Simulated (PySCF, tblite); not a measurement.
# C₇H₁₂Ge: geometry, infrared bands and NMR shifts

What infrared bands and NMR shifts should C₇H₁₂Ge (`C#C[C@H]1CCC[CH2][GeH2]1`) show?

Programs: tblite 0.8.0 and PySCF 2.14.0, with density-fitted response routines of our own. Each step states its level of theory. These are calculated values for one molecule in the gas phase, unless marked as measured. Atoms count from 0, in the outputs and in this text.

**1. Starting geometry**

20 atoms, charge 0, multiplicity 1; geometry from: force field or distance geometry start.

Bonds of the start (Å): C0–C1 1.21, C1–C2 1.46, C2–C3 1.48, C3–C4 1.51, C4–C5 1.51, C5–C6 1.53, C6–Ge7 1.94, Ge7–C2 1.96, C0–H8 1.08, C2–H9 1.13, C3–H10 1.11, C3–H11 1.12, C4–H12 1.12, C4–H13 1.14, C5–H14 1.11, C5–H15 1.12, C6–H16 1.12, C6–H17 1.10, Ge7–H18 1.53, Ge7–H19 1.55.

**2. Optimising the geometry with GFN2-xTB**

The job: settings as JSON, then the geometry in Å.

```
{"job": {"kind": "relax", "xc": "GFN2-xTB", "basis": "xTB"}, "charge": 0, "multiplicity": 1}
C     -1.624400     2.205800     1.433000
C     -1.274400     1.607400     0.438100
C     -0.831300     0.859200    -0.738000
C      0.629600     0.990800    -0.958500
C      1.488500     0.268900     0.054200
C      1.313900    -1.230800     0.078300
C      0.020500    -1.649400     0.776300
Ge    -1.362000    -0.997600    -0.418400
H     -1.939200     2.736300     2.319300
H     -1.441000     1.289700    -1.580000
H      0.879500     2.068300    -1.007000
H      0.899500     0.594200    -1.971500
H      1.467800     0.714900     1.082000
H      2.559900     0.417700    -0.300600
H      1.235600    -1.637100    -0.947600
H      2.183100    -1.741100     0.558100
H     -0.041400    -1.002800     1.685400
H     -0.026900    -2.725900     0.984700
H     -1.378000    -1.778800    -1.731600
H     -2.764400    -0.979000     0.240700
```

Started as:

```sh
$ OMP_NUM_THREADS=1 python probes_run.py task.json out
```

This one command runs all jobs of the session in turn.

**Question.** This job is followed by: GFN2-xTB harmonic vibrations, gas phase; GIAO PBE0/pcSseg-1 NMR shielding, non-relativistic, gas phase. What will the session give for the following? strongest single infrared mode (GFN2-xTB); zero-point energy (GFN2-xTB); ¹³C shifts against TMS (PBE0/pcSseg-1); ¹H shifts against TMS (PBE0/pcSseg-1); ⁷³Ge shifts against GeMe4 (PBE0/pcSseg-1); surface potential, least and greatest.

As calculated:

```
                                 quantity                                                                       value
strongest single infrared mode (GFN2-xTB)                                                       1984 cm⁻¹, 534 km/mol
             zero-point energy (GFN2-xTB)                                                              101.1 kcal/mol
   ¹³C shifts against TMS (PBE0/pcSseg-1)                                91.9, 76.8, 35.3, 31.0, 27.9, 16.5, 12.3 ppm
    ¹H shifts against TMS (PBE0/pcSseg-1)  4.14, 4.05, 2.41, 2.21, 2.20, 2.09, 1.62, 1.59, 1.53, 1.39, 1.39, 1.17 ppm
⁷³Ge shifts against GeMe4 (PBE0/pcSseg-1)                                                                    -142 ppm
    surface potential, least and greatest                                                          -0.93 V and 1.15 V
```

In words: The optimisation took 58 steps and gained 0.425 eV; among the close pairs (by a distance rule), C2–C3 changed most, from 1.483 to 1.535 Å. No mode is imaginary among the 54: a minimum at this level. The strongest single mode, at 1984 cm⁻¹, moves mainly H19. Unscaled tight-binding wavenumbers are off by several per cent, some by more. Its intensities can rank the bands wrongly. At PBE0/pcSseg-1: Shielding is most anisotropic at C1 (span 307 ppm, paramagnetic term -167 ppm). Spin-orbit coupling is left out, which matters for shieldings and couplings at and beside the heavy atoms.

Wall-clock with 20 atoms in the input: PBE0/pcSseg-1 NMR shielding in PySCF, 56 s, on one thread of Arm Neoverse V1. The hosts were shared with other jobs.
